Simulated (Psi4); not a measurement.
# wB97X-D/def2-TZVPP (sweep point 4) run of BCl2F (dichlorofluoroborane)

Aim: the vertical singlet–triplet gap of BCl2F (dichlorofluoroborane) at wB97X-D/def2-TZVPP (sweep point 4), from 2 runs. 

The results are computed with Psi4 1.11.

### 1 The molecule

The species is BCl2F (4 atoms), meant as a singlet with charge 0. As SMILES, `FB(Cl)Cl`. Geometry: relaxed at PBE0-D4/def2-TZVP.

Bond lengths: F1–B2 1.310 Å, B2–Cl3 1.739 Å, B2–Cl4 1.739 Å. Angles: F1–B2–Cl3 119.3°, F1–B2–Cl4 119.3°, Cl3–B2–Cl4 121.5°.

### 2 A single-point energy at wB97X-D/def2-TZVPP (sweep point 4)

Contents of input.dat:

```
memory 1.6 GB

molecule m {
  0 1
  F      0.21612798    -2.20213565    -1.47623515
  B      0.01494773    -0.15233082    -0.10212080
  Cl    -2.92820622     0.70634183     1.07982730
  Cl     2.69713051     1.64810574     0.49852865
  units bohr
  symmetry c1
}

set basis def2-TZVPP
set reference rks
set puream true
set scf_type pk
set dft_radial_points 99
set dft_spherical_points 590

energy_value = energy('wb97x-d')
```

Command:

```bash
$ psi4 -n 1 input.dat output.dat
```

output.dat:

```text
[...]
  Running in c1 symmetry.
[...]
  Nuclear repulsion =  181.669072837694472
[...]
  Multiplicity = 1
[...]
  Nalpha       = 24
  Nbeta        = 24
[...]
    Number of basis functions: 146
[...]
   @RKS iter   1: -1045.21699851209473   -3.03611e-01   3.40634e-03 ADIIS/DIIS
[...]
   @RKS iter   8: -1045.27698785919620   -3.44107e-08   4.07125e-07 DIIS
[...]
    Orbital Energies [Eh]
    ---------------------
    Doubly Occupied:
       1A   -101.717087     2A   -101.717086     3A    -24.851147
       4A     -9.604825     5A     -9.604821     6A     -7.348980
       7A     -7.348980     8A     -7.344234     9A     -7.344233
      10A     -7.342698    11A     -7.342695    12A     -7.012048
      13A     -1.358200    14A     -0.980179    15A     -0.949324
      16A     -0.682210    17A     -0.605375    18A     -0.592047
      19A     -0.586358    20A     -0.491026    21A     -0.466645
      22A     -0.452148    23A     -0.432628    24A     -0.415793
[...]
  @RKS Final Energy: -1045.27698785919620
   => Energetics <=
    Nuclear Repulsion Energy =            181.6690728376944719
    One-Electron Energy =               -1805.2022814624513103
    Two-Electron Energy =                 629.9015428434244086
    DFT Exchange-Correlation Energy =     -51.6449477641745389
    Empirical Dispersion Energy =          -0.0003743136891261
    VV10 Nonlocal Energy =                  0.0000000000000000
    Total Energy =                      -1045.2769878591961970
[...]
 Multipole Moments:
 ------------------------------------------------------------------------------------
     Multipole            Electronic (a.u.)      Nuclear  (a.u.)        Total (a.u.)
 ------------------------------------------------------------------------------------
 L = 1.  Multiply by 2.5417464519 to convert [e a0] to [Debye]
 Dipole X            :          0.0703594           -0.0786930           -0.0083335
 Dipole Y            :         -0.7169164            0.8018151            0.0848987
 Dipole Z            :         -0.4806038            0.5375133            0.0569095
 Magnitude           :                                                    0.1025472
[...]
```

It took 41 s on 1 thread of Intel Xeon at 2.70GHz, shared host; peak memory 1.1 GiB.

### 3 The triplet at the same level

Contents of bcl2f.dat:

```
memory 1600 mb

molecule {
  0 3
  F      0.21612798    -2.20213565    -1.47623515
  B      0.01494773    -0.15233082    -0.10212080
  Cl    -2.92820622     0.70634183     1.07982730
  Cl     2.69713051     1.64810574     0.49852865
  units au
  symmetry c1
}

set {
  reference            uks
  puream               true
  scf_type             pk
  dft_radial_points    99
  dft_spherical_points 590
  maxiter              100
}

energy_value = energy('wb97x-d/def2-TZVPP')
print_variables()
```

Command:

```bash
$ psi4 -n 1 bcl2f.dat bcl2f.out
```

bcl2f.out:

```text
[...]
  Running in c1 symmetry.
[...]
  Nuclear repulsion =  181.669072837694472
[...]
  Multiplicity = 3
[...]
  Nalpha       = 25
  Nbeta        = 23
[...]
    Number of basis functions: 146
[...]
   @UKS iter   1: -1044.94365424617308   -3.02671e-02   3.53507e-03 ADIIS/DIIS
[...]
   @UKS iter   9: -1045.02723377228449   -3.37674e-07   5.48391e-07 DIIS
[...]
   @S^2 Observed:                2.009413585E+00
[...]
    Orbital Energies [Eh]
    ---------------------
    Alpha Occupied:
       1A   -101.767065     2A   -101.767063     3A    -24.795305
       4A     -9.650653     5A     -9.650651     6A     -7.399404
       7A     -7.399401     8A     -7.391288     9A     -7.391287
      10A     -7.387085    11A     -7.387081    12A     -6.906388
      13A     -1.306599    14A     -1.010503    15A     -0.984091
      16A     -0.651199    17A     -0.591652    18A     -0.585972
      19A     -0.558250    20A     -0.496359    21A     -0.487891
      22A     -0.484212    23A     -0.468249    24A     -0.464307
      25A     -0.173623
    Alpha Virtual:
[...]
  @UKS Final Energy: -1045.02723377228449
   => Energetics <=
    Nuclear Repulsion Energy =            181.6690728376944719
    One-Electron Energy =               -1804.5835817239546941
    Two-Electron Energy =                 629.5131439980133337
    DFT Exchange-Correlation Energy =     -51.6254945703483585
    Empirical Dispersion Energy =          -0.0003743136891261
    VV10 Nonlocal Energy =                  0.0000000000000000
    Total Energy =                      -1045.0272337722844895
[...]
 Multipole Moments:
 ------------------------------------------------------------------------------------
     Multipole            Electronic (a.u.)      Nuclear  (a.u.)        Total (a.u.)
 ------------------------------------------------------------------------------------
 L = 1.  Multiply by 2.5417464519 to convert [e a0] to [Debye]
 Dipole X            :          0.0252157           -0.0786930           -0.0534773
 Dipole Y            :         -0.2568776            0.8018151            0.5449375
 Dipole Z            :         -0.1721976            0.5375133            0.3653157
 Magnitude           :                                                    0.6582342
[...]
```

Wall time 55 s (1 thread of Intel Xeon at 2.70GHz, shared host); peak memory 1.1 GiB.

### 4 Outcome

At wB97X-D/def2-TZVPP (sweep point 4):

| quantity | value |
| --- | --- |
| singlet: total energy | -1045.27699 Eh |
| singlet: dipole moment | 0.26 D |
| singlet: HOMO energy | -11.31 eV |
| singlet: LUMO energy | 0.89 eV |
| singlet: HOMO–LUMO gap | 12.20 eV |
| singlet: dispersion energy | -0.98 kJ/mol |
| triplet: total energy | -1045.02723 Eh |
| triplet: dipole moment | 1.67 D |
| triplet: HOMO energy (highest over α and β) | -4.72 eV |
| triplet: dispersion energy | -0.98 kJ/mol |
| triplet: ⟨S²⟩ | 2.009 |
| vertical energy of the triplet above the singlet | 6.796 eV |

In words: At this shape the triplet lies 6.80 eV (656 kJ/mol) above the singlet.
